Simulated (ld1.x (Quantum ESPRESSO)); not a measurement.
# Pseudopotential generation for Zr: PAW, LDA (PZ)

Aim: build the potential from the settings below, then test how well it stands in for the atom: other configurations, scattering, ghost states and the plane-wave cutoff that it needs.

Program: ld1.x (Quantum ESPRESSO) 7.5. Reference atom: LDA (PZ), scalar-relativistic, spherical and spin-unpolarised. All values are calculated.

2 further runs of the same task are left out: 1 that didn't finish, 1 set aside as unsound or not needed.

### Step 1. Settings

Typed settings, in words:

| Property | Result |
| --- | --- |
| element | zirconium (Zr, Z = 40) |
| type | PAW |
| frozen core | [Ar] 3d10 |
| valence charge | 12 |
| reference configuration | 4s2 4p6 4d2 5s1.75 5p0.25 |
| partial waves | 4s (bound): rcut 1.90, rcutus 2.40 bohr; 5s (bound): rcut 1.90, rcutus 2.40 bohr; 4p (bound): rcut 1.80, rcutus 2.10 bohr; 5p (bound): rcut 1.80, rcutus 2.10 bohr; 4d (bound): rcut 2.40, rcutus 2.65 bohr; 4d channel at 0.8 Ry: rcut 2.40, rcutus 2.65 bohr |
| local potential | all-electron potential smoothed inside 1.90 bohr (lloc = -2) |
| core correction | not asked for |
| augmentation charge | PSQ, inside the norm-conserving radii |

The nodes and maxima of the atom's own shells, from an earlier all-electron run, set the scale for the radii.

All-electron outer shells of the reference configuration (LDA (PZ), scalar-relativistic, ld1.x):

```json
{"shell": "3p", "level (eV)": "-317.56", "outermost node (bohr)": "0.18", "outermost maximum (bohr)": "0.40"}
{"shell": "3d", "level (eV)": "-175.27", "outermost node (bohr)": "–", "outermost maximum (bohr)": "0.35"}
{"shell": "4s", "level (eV)": "-54.83", "outermost node (bohr)": "0.55", "outermost maximum (bohr)": "1.08"}
{"shell": "4p", "level (eV)": "-32.82", "outermost node (bohr)": "0.56", "outermost maximum (bohr)": "1.17"}
{"shell": "5s", "level (eV)": "-4.79", "outermost node (bohr)": "1.47", "outermost maximum (bohr)": "3.11"}
{"shell": "4d", "level (eV)": "-4.01", "outermost node (bohr)": "0.58", "outermost maximum (bohr)": "1.61"}
{"shell": "5p", "level (eV)": "-1.72", "outermost node (bohr)": "1.70", "outermost maximum (bohr)": "4.10"}
```

### Step 2. Generating the potential

File Zr.in:

```
 &input
   title='Zr', zed=40., rel=1, dft='PZ', iswitch=3,
   config='[Kr] 4d2 5s1.75 5p0.25',
   nld=3, rlderiv=2.90, eminld=-6.0, emaxld=5.0, deld=0.02
 /
 &inputp
   pseudotype=3, lpaw=.true., tm=.true., lloc=-2, rcloc=1.90,
   nlcc=.false.,
   which_augfun='PSQ', rmatch_augfun_nc=.true.,
   file_pseudopw='Zr.UPF', file_wfcaegen='ae.wfc', file_wfcncgen='nc.wfc', file_beta='beta', file_chi='chi', file_wfcusgen='us.wfc'
 /
6
4S  1  0   2.00   0.00  1.90  2.40  0.0
5S  2  0   1.75   0.00  1.90  2.40  0.0
4P  2  1   6.00   0.00  1.80  2.10  0.0
5P  3  1   0.25   0.00  1.80  2.10  0.0
4D  3  2   2.00   0.00  2.40  2.65  0.0
4D  3  2   0.00   0.80  2.40  2.65  0.0
 &test
   configts(1)='4s2 4p6 4d2 5s1.75 5p0.25'
 /
```

Run with:

```sh
$ ld1.x < Zr.in > Zr.out
```

The output, Zr.out (without the banner and most projector matrices):

```text
     Program LD1 v.7.5
     --------------------------- All-electron run ----------------------------

     Zr
     scalar relativistic calculation

     atomic number is 40.00
     dft =PZ   lsd =0 sic =0 latt =0  beta=0.20 tr2=1.0E-14
     Exchange-correlation= PZ
                           (   1   1   0   0   0   0   0)
     mesh =1225 r(mesh) = 100.59681 a.u. xmin = -7.00 dx = 0.01250
     1 Ry =  13.60569312 eV, c = 137.03599908

     n l     nl                  e(Ry)          e(Ha)          e(eV)
     1 0     1S 1( 2.00)     -1308.2359      -654.1180    -17799.4567
     2 0     2S 1( 2.00)      -181.3303       -90.6651     -2467.1240
     2 1     2P 1( 6.00)      -161.8351       -80.9175     -2201.8787
     3 0     3S 1( 2.00)       -29.6905       -14.8452      -403.9593
     3 1     3P 1( 6.00)       -23.3403       -11.6702      -317.5613
     4 0     4S 1( 2.00)        -4.0301        -2.0151       -54.8324
     4 1     4P 1( 6.00)        -2.4122        -1.2061       -32.8191
     3 2     3D 1(10.00)       -12.8819        -6.4410      -175.2674
     4 2     4D 1( 2.00)        -0.2950        -0.1475        -4.0136
     5 0     5S 1( 1.75)        -0.3523        -0.1761        -4.7929
     5 1     5P 1( 0.25)        -0.1261        -0.0630        -1.7153

     final scf error:  9.8E-15 reached in  38 iterations

     Etot =   -7189.136461 Ry,   -3594.568230 Ha,  -97813.184507 eV

     Ekin =    7389.781954 Ry,    3694.890977 Ha,  100543.105512 eV
     Encl =  -17317.639595 Ry,   -8658.819798 Ha, -235618.489946 eV
     Eh   =    2958.513085 Ry,    1479.256543 Ha,   40252.621140 eV
     Exc  =    -219.791905 Ry,    -109.895953 Ha,   -2990.421212 eV

     normalization and overlap integrals

     s(1S/1S) =  1.000000  <r> =   0.0371  <r2> =    0.0019  r(max) =   0.0241
     s(2S/2S) =  1.000000  <r> =   0.1628  <r2> =    0.0312  r(max) =   0.1368
     s(2P/2P) =  1.000000  <r> =   0.1418  <r2> =    0.0246  r(max) =   0.1093
     s(3S/3S) =  1.000000  <r> =   0.4594  <r2> =    0.2420  r(max) =   0.4111
     s(3P/3P) =  1.000000  <r> =   0.4628  <r2> =    0.2497  r(max) =   0.4010
     s(4S/4S) =  1.000000  <r> =   1.2116  <r2> =    1.6671  r(max) =   1.0764
     s(4P/4P) =  1.000000  <r> =   1.3686  <r2> =    2.1539  r(max) =   1.1748
     s(3D/3D) =  1.000000  <r> =   0.4528  <r2> =    0.2481  r(max) =   0.3451
     s(4D/4D) =  1.000000  <r> =   2.2791  <r2> =    6.4883  r(max) =   1.6058
     s(5S/5S) =  1.000000  <r> =   3.6763  <r2> =   15.4403  r(max) =   3.1147
     s(5P/5P) =  1.000000  <r> =   5.0461  <r2> =   29.5444  r(max) =   4.1005

     ------------------------ End of All-electron run ------------------------

     --------------------- Generating PAW atomic setup --------------------

      Generating local potential from pseudized AE potential:
      Matching radius rcloc =   1.9000
      Enforcing V''(0)=0 (lloc=-2)

      Local pseudo, rcloc= 1.889 Estimated cut-off energy=     8.87 Ry

      Computing core charge for PAW:

       r > 0.80 : true rho core
       r < 0.80 : rho core = a sin(br)/r    a=  20.71  b=   3.40

      Integrated core pseudo-charge :   6.20
      Wfc-us  4S rcutus= 2.426  Estimated cut-off energy=     9.80 Ry
      Wfc-us  5S rcutus= 2.426  Estimated cut-off energy=    20.13 Ry
      Wfc-us  4P rcutus= 2.088  Estimated cut-off energy=    19.35 Ry
      Wfc-us  5P rcutus= 2.088  Estimated cut-off energy=    35.50 Ry
      Wfc-us  4D rcutus= 2.681  Estimated cut-off energy=    16.08 Ry
      Wfc-us  4D rcutus= 2.681  Estimated cut-off energy=    27.85 Ry

     Required augmentation: PSQ   radius:    2.650000

     Q pseudized with Bessel functions
     Expected ecutrho=     125.7006 due to l1=  1   l2=  2

     Estimated PAW energy = -298.628911 Ryd

     The PAW screened D coefficients
    -0.92457     1.46159     0.00000     0.00000     0.00000     0.00000
     1.46159     0.87772     0.00000     0.00000     0.00000     0.00000
     0.00000     0.00000    -1.15484    -0.13969     0.00000     0.00000
     0.00000     0.00000    -0.13969    -0.16168     0.00000     0.00000
     0.00000     0.00000     0.00000     0.00000    -0.30853    -0.17087
     0.00000     0.00000     0.00000     0.00000    -0.17087    -0.46092

     The PAW descreened D coefficients (US)
     0.36914    -0.50626     0.00000     0.00000     0.00000     0.00000
    -0.50626    -1.84572     0.00000     0.00000     0.00000     0.00000
     0.00000     0.00000    -0.19426    -0.49288     0.00000     0.00000
     0.00000     0.00000    -0.49288    -0.53302     0.00000     0.00000
     0.00000     0.00000     0.00000     0.00000     1.06802     0.53199
     0.00000     0.00000     0.00000     0.00000     0.53199    -0.83916

     ------------------- End of pseudopotential generation -------------------

     [... the all-electron block is printed once more ...]


     Computing logarithmic derivative in   2.90778
     Computing logarithmic derivative in   2.90778
     Computing the partial wave expansion
     R is outside the sphere for l=    0 j= 0.00
     R is outside the sphere for l=    0 j= 0.00
     R is outside the sphere for l=    1 j= 0.00
     R is outside the sphere for l=    1 j= 0.00
     R is outside the sphere for l=    2 j= 0.00
     R is outside the sphere for l=    2 j= 0.00

     ---------------------- Testing the pseudopotential ----------------------

     Zr
     scalar relativistic calculation

     atomic number is 40.00   valence charge is 12.00
     dft = SLA  PZ   NOGX NOGC   lsd =0 sic =0 latt =0  beta=0.20 tr2=1.0E-14
     mesh =1225 r(mesh) = 100.59681 xmin = -7.00 dx = 0.01250

     n l     nl             e AE (Ry)        e PS (Ry)    De AE-PS (Ry)
     1 0     4S   1( 2.00)       -4.03011       -4.03008       -0.00003
     2 1     4P   1( 6.00)       -2.41216       -2.41213       -0.00003
     3 2     4D   1( 2.00)       -0.29500       -0.29498       -0.00001
     2 0     5S   1( 1.75)       -0.35227       -0.35227       -0.00000
     3 1     5P   1( 0.25)       -0.12607       -0.12607       -0.00000

     eps = 1.2E-17  iter =  6

     Etot =   -7189.136461 Ry,   -3594.568230 Ha,  -97813.184507 eV
     Etotps =  -298.628911 Ry,    -149.314455 Ha,   -4063.053318 eV

     Ekin =     138.384630 Ry,      69.192315 Ha,    1882.818803 eV
     Encl =    -290.930335 Ry,    -145.465167 Ha,   -3958.308852 eV
     Ehrt =      73.708772 Ry,      36.854386 Ha,    1002.858930 eV
     Ecxc =    -219.791978 Ry,    -109.895989 Ha,   -2990.422199 eV

     ---------------------- End of pseudopotential test ----------------------
```

It took 1.6 s on 1 thread, shared host. (Generation and the later configuration tests together.)

Partial waves on a coarse radial grid (AE all-electron, PS pseudo):

```tsv
r (bohr)	5p AE	5p PS	4s AE	4s PS
0.132	-0.0457	-0.0193	0.3195	0.1782
0.265	0.0991	-0.0735	-0.4090	0.3495
0.398	0.1047	-0.1502	-0.5079	0.5044
0.530	0.0174	-0.2318	-0.0823	0.6356
0.663	-0.0834	-0.3019	0.4179	0.7396
0.795	-0.1580	-0.3456	0.7843	0.8119
0.928	-0.1975	-0.3557	0.9865	0.8521
1.060	-0.2040	-0.3320	1.0504	0.8606
1.193	-0.1849	-0.2802	1.0210	0.8400
1.325	-0.1480	-0.2114	0.9373	0.7951
1.458	-0.0995	-0.1351	0.8271	0.7305
1.590	-0.0453	-0.0613	0.7107	0.6534
1.723	0.0115	0.0067	0.5977	0.5687
1.855	0.0676	0.0669	0.4956	0.4837
1.988	0.1219	0.1219	0.4055	0.4020
2.120	0.1726	0.1726	0.3292	0.3287
2.252	0.2194	0.2194	0.2653	0.2653
2.385	0.2624	0.2624	0.2122	0.2122
2.518	0.3010	0.3010	0.1688	0.1688
2.650	0.3350	0.3350	0.1340	0.1340
2.782	0.3650	0.3650	0.1060	0.1060
2.915	0.3911	0.3911	0.0835	0.0835
3.048	0.4136	0.4136	0.0656	0.0656
3.180	0.4323	0.4323	0.0515	0.0515
3.312	0.4478	0.4478	0.0404	0.0404
3.445	0.4604	0.4604	0.0315	0.0315
```

### Step 3. Configuration tests

File Zr.test.in:

```
 &input
   title='Zr', zed=40., rel=1, dft='PZ', iswitch=2,
   config='[Kr] 4d2 5s1.75 5p0.25'
 /
 &test
   file_pseudo='Zr.UPF', nconf=10,
   configts(1)='4s2 4p6 4d2 5s1.75 5p0.25',
   configts(2)='4s2 4p6 4d2 5s2 5p0',
   configts(3)='4s2 4p6 4d2 5s1 5p0',
   configts(4)='4s2 4p6 4d2 5s0 5p0',
   configts(5)='4s2 4p6 4d2 5s1 5p1',
   configts(6)='4s2 4p5 4d2 5s2 5p0',
   configts(7)='4s2 4p6 4d1 5s0 5p0',
   configts(8)='4s2 4p6 4d3 5s0 5p0',
   configts(9)='4s2 4p6 4d2 5s1.75 5p0.25', lsdts(9)=1,
   configts(10)='4s2 4p6 4d2 5s2 5p0', lsdts(10)=1
 /
```

Run with:

```sh
$ ld1.x < Zr.test.in > Zr.test.out
```

Zr.test.out, the pseudopotential blocks:

```text
     ---------------------- Testing the pseudopotential ----------------------

     Zr
     scalar relativistic calculation

     atomic number is 40.00   valence charge is 12.00
     dft =SLA  PZ   NOGX NOGC   lsd =0 sic =0 latt =0  beta=0.20 tr2=1.0E-14
     mesh =1225 r(mesh) = 100.59681 xmin = -7.00 dx = 0.01250

     n l     nl             e AE (Ry)        e PS (Ry)    De AE-PS (Ry)
     1 0     4S   1( 2.00)       -4.03011       -4.03008       -0.00003
     2 1     4P   1( 6.00)       -2.41216       -2.41213       -0.00003
     3 2     4D   1( 2.00)       -0.29500       -0.29498       -0.00001
     2 0     5S   1( 1.75)       -0.35227       -0.35227       -0.00000
     3 1     5P   1( 0.25)       -0.12607       -0.12607       -0.00000

     eps = 1.1E-17  iter =  6

     Etot =   -7189.136461 Ry,   -3594.568230 Ha,  -97813.184506 eV
     Etotps =  -298.628911 Ry,    -149.314455 Ha,   -4063.053318 eV

     Ekin =     138.384630 Ry,      69.192315 Ha,    1882.818803 eV
     Encl =    -290.930335 Ry,    -145.465167 Ha,   -3958.308853 eV
     Ehrt =      73.708772 Ry,      36.854386 Ha,    1002.858930 eV
     Ecxc =    -219.791978 Ry,    -109.895989 Ha,   -2990.422199 eV

     ---------------------- End of pseudopotential test ----------------------

     ---------------------- Testing the pseudopotential ----------------------

     Zr
     [...]
     n l     nl             e AE (Ry)        e PS (Ry)    De AE-PS (Ry)
     1 0     4S   1( 2.00)       -4.00656       -4.00677        0.00021
     2 1     4P   1( 6.00)       -2.38873       -2.38886        0.00013
     3 2     4D   1( 2.00)       -0.27465       -0.27471        0.00006
     2 0     5S   1( 2.00)       -0.33776       -0.33778        0.00002
     3 1     5P   1( 0.00)       -0.11395       -0.11394       -0.00001

     eps = 6.6E-15  iter = 13

     Etot =   -7189.192687 Ry,   -3594.596343 Ha,  -97813.949498 eV
     Etotps =  -298.685148 Ry,    -149.342574 Ha,   -4063.818470 eV
     dEtot_ae =      -0.056226 Ry
     dEtot_ps =      -0.056238 Ry,   Delta E=       0.000012 Ry

     [...]
     ---------------------- End of pseudopotential test ----------------------

     ---------------------- Testing the pseudopotential ----------------------

     Zr
     [...]
     n l     nl             e AE (Ry)        e PS (Ry)    De AE-PS (Ry)
     1 0     4S   1( 2.00)       -4.50318       -4.50256       -0.00061
     2 1     4P   1( 6.00)       -2.88496       -2.88453       -0.00043
     3 2     4D   1( 2.00)       -0.74879       -0.74853       -0.00025
     2 0     5S   1( 1.00)       -0.75141       -0.75133       -0.00008
     3 1     5P   1( 0.00)       -0.47326       -0.47325       -0.00001

     eps = 5.7E-15  iter =  9

     Etot =   -7188.652329 Ry,   -3594.326165 Ha,  -97806.597558 eV
     Etotps =  -298.144745 Ry,    -149.072373 Ha,   -4056.465913 eV
     dEtot_ae =       0.484132 Ry
     dEtot_ps =       0.484165 Ry,   Delta E=      -0.000034 Ry

     [...]
     ---------------------- End of pseudopotential test ----------------------

     ---------------------- Testing the pseudopotential ----------------------

     Zr
     [...]
     n l     nl             e AE (Ry)        e PS (Ry)    De AE-PS (Ry)
     1 0     4S   1( 2.00)       -5.07909       -5.07907       -0.00002
     2 1     4P   1( 6.00)       -3.45843       -3.45841       -0.00001
     3 2     4D   1( 2.00)       -1.28719       -1.28718       -0.00001
     2 0     5S   1( 0.00)       -1.19612       -1.19647        0.00035
     3 1     5P   1( 0.00)       -0.86332       -0.86334        0.00002

     eps = 4.3E-16  iter =  9

     Etot =   -7187.679100 Ry,   -3593.839550 Ha,  -97793.356098 eV
     Etotps =  -297.171387 Ry,    -148.585693 Ha,   -4043.222691 eV
     dEtot_ae =       1.457361 Ry
     dEtot_ps =       1.457524 Ry,   Delta E=      -0.000163 Ry

     [...]
     ---------------------- End of pseudopotential test ----------------------

     ---------------------- Testing the pseudopotential ----------------------

     Zr
     [...]
     n l     nl             e AE (Ry)        e PS (Ry)    De AE-PS (Ry)
     1 0     4S   1( 2.00)       -4.09774       -4.09716       -0.00058
     2 1     4P   1( 6.00)       -2.47932       -2.47893       -0.00038
     3 2     4D   1( 2.00)       -0.35291       -0.35271       -0.00019
     2 0     5S   1( 1.00)       -0.39239       -0.39233       -0.00006
     3 1     5P   1( 1.00)       -0.15736       -0.15736       -0.00000

     eps = 7.9E-15  iter =  9

     Etot =   -7188.963567 Ry,   -3594.481784 Ha,  -97810.832169 eV
     Etotps =  -298.456029 Ry,    -149.228015 Ha,   -4060.701142 eV
     dEtot_ae =       0.172894 Ry
     dEtot_ps =       0.172882 Ry,   Delta E=       0.000012 Ry

     [...]
     ---------------------- End of pseudopotential test ----------------------
```

5 tests gave no usable energy difference (4s2 4p5 4d2 5s2 5p0; 4s2 4p6 4d1 5s0 5p0; 4s2 4p6 4d3 5s0 5p0); the test run stopped with "negative rho".

Excitation and ionisation energies from 4s2 4p6 4d2 5s1.75 5p0.25, with the error of the potential.

| valence configuration | charge | ΔE all-electron (eV) | error AE − PS (meV) |
| --- | --- | --- | --- |
| 4s2 4p6 4d2 5s2 5p0 | 0 | -0.765 | +0.2 |
| 4s2 4p6 4d2 5s1 5p0 | +1 | 6.587 | -0.5 |
| 4s2 4p6 4d2 5s0 5p0 | +2 | 19.828 | -2.2 |
| 4s2 4p6 4d2 5s1 5p1 | 0 | 2.352 | +0.2 |

### Step 4. Logarithmic derivatives

Taken from the files of the generation run. The phase is arctan(r·u′/u) with u = r·R, unwrapped, with energies in Ry. A pole is an energy at which the radial function vanishes at the test radius. The pseudo phase is shifted by a multiple of π to meet the all-electron one at the reference energy. Levels narrower than the energy grid can be missing from the poles. The last column is the largest difference on the grid between −1 and +1 Ry.

| channel | radius (bohr) | reference (Ry) | poles AE | poles PS | window around the reference with phases within 0.05 rad (Ry) | largest difference near zero (rad) |
| --- | --- | --- | --- | --- | --- | --- |
| s | 2.91 | -0.35 | -4.00, 1.98 | -4.00, 1.71 | below 2.1 | 0.014 |
| p | 2.91 | -0.13 | -2.33, 3.04 | -2.33, 2.98 | below 4.9 | 0.003 |
| d | 2.91 | -0.29 | 0.18 | 0.18, 4.47 | below 2.0 | 0.001 |

Phases (rad) along the scan:

```tsv
E (Ry)	s AE	s PS	d AE	d PS
-6.00	1.415	1.415	1.428	1.428
-5.48	1.405	1.405	1.421	1.421
-4.96	1.391	1.391	1.413	1.413
-4.44	1.364	1.363	1.403	1.403
-3.92	-1.690	-1.690	1.392	1.391
-3.40	-1.768	-1.769	1.377	1.377
-2.88	-1.800	-1.801	1.358	1.358
-2.36	-1.838	-1.839	1.332	1.331
-1.84	-1.894	-1.896	1.291	1.290
-1.32	-1.994	-1.996	1.214	1.213
-0.80	-2.224	-2.226	0.975	0.975
-0.28	-3.011	-3.012	-0.946	-0.946
0.24	-4.133	-4.141	-1.598	-1.598
0.76	-4.482	-4.496	-1.760	-1.760
1.28	-4.617	-4.638	-1.917	-1.918
1.80	-4.692	-4.727	-2.253	-2.269
2.32	-4.746	-4.809	-3.399	-3.510
2.84	-4.793	-4.937	-4.256	-4.319
3.36	-4.843	-5.410	-4.495	-4.538
3.88	-4.909	-7.308	-4.598	-4.639
4.40	-5.016	-7.659	-4.660	-4.705
4.92	-5.268	-7.758	-4.705	-4.759
```

### Step 5. Plane-wave convergence, by spherical Bessel functions

This step uses the generator's waves and projectors in a separate script. Basis: spherical Bessel functions vanishing at 20 bohr, q² up to the cutoff; potential fixed at the reference.

All-electron valence levels (Ry): 4s -4.0301, 5s -0.3523, 4p -2.4122, 5p -0.1261, 4d -0.2950. The lowest levels of each channel (Ry) by cutoff; the last column sums, over occupied levels, occupation times the distance from the level at 400 Ry. A positive value at high cutoff is not a bound level.

```tsv
cutoff (Ry)	s #1	s #2	p #1	p #2	d #1	f #1	Σ f·Δε (mRy)
8	-4.0269	-0.2943	-2.2887	-0.0986	-0.2745	0.0939	896.5
10	-4.0295	-0.3157	-2.3581	-0.1051	-0.2883	0.0939	408.4
12	-4.0297	-0.3359	-2.3908	-0.1096	-0.2934	0.0939	165.4
15	-4.0298	-0.3478	-2.4082	-0.1148	-0.2947	0.0939	35.8
18	-4.0301	-0.3518	-2.4111	-0.1180	-0.2948	0.0939	9.5
25	-4.0301	-0.3520	-2.4118	-0.1249	-0.2950	0.0939	3.2
30	-4.0301	-0.3522	-2.4120	-0.1259	-0.2950	0.0939	1.1
35	-4.0301	-0.3522	-2.4121	-0.1260	-0.2950	0.0939	0.5
40	-4.0301	-0.3523	-2.4121	-0.1260	-0.2950	0.0939	0.4
45	-4.0301	-0.3523	-2.4121	-0.1260	-0.2950	0.0939	0.2
400	-4.0301	-0.3523	-2.4122	-0.1261	-0.2950	0.0939	0.0
```

The sum stays within 10 mRy from 18 Ry and within 1 mRy from 35 Ry. The sum leaves out empty levels, which can need more. Ghost test: no level below the all-electron spectrum of its channel (s, p, d, f tested).

### Step 6. Summary of results

| quantity | value |
| --- | --- |
| cutoffs for 10 and 1 mRy, occupied levels | 18 Ry and 35 Ry |
| bound ghosts | none found |
| largest test error (AE − PS) | -2.2 meV, for 4s2 4p6 4d2 5s0 5p0 (5 tests unsolved) |
| largest phase difference near zero energy, channels read | 0.014 rad |
| lowest eigenvalue of the overlap (Bessel basis) | 0.013 (s) |
| density cutoff estimated by the generator | 126 Ry |

In words: By total energies transferability is very good where solved: the largest error is 2.2 meV on 19.8 eV, for 4s2 4p6 4d2 5s0 5p0. The test run broke off, so later configurations gave nothing; the verdict rests on few tests. It counts as soft on the atom at that tolerance, with 18 Ry needed at the looser tolerance. The slowest occupied level is 5p: taken alone it needs 30 Ry to come within 1 mRy, against 21 Ry for 4p. No bound ghost shows below the valence levels. Near zero energy the phases of the channels with partial waves agree within 0.014 rad.
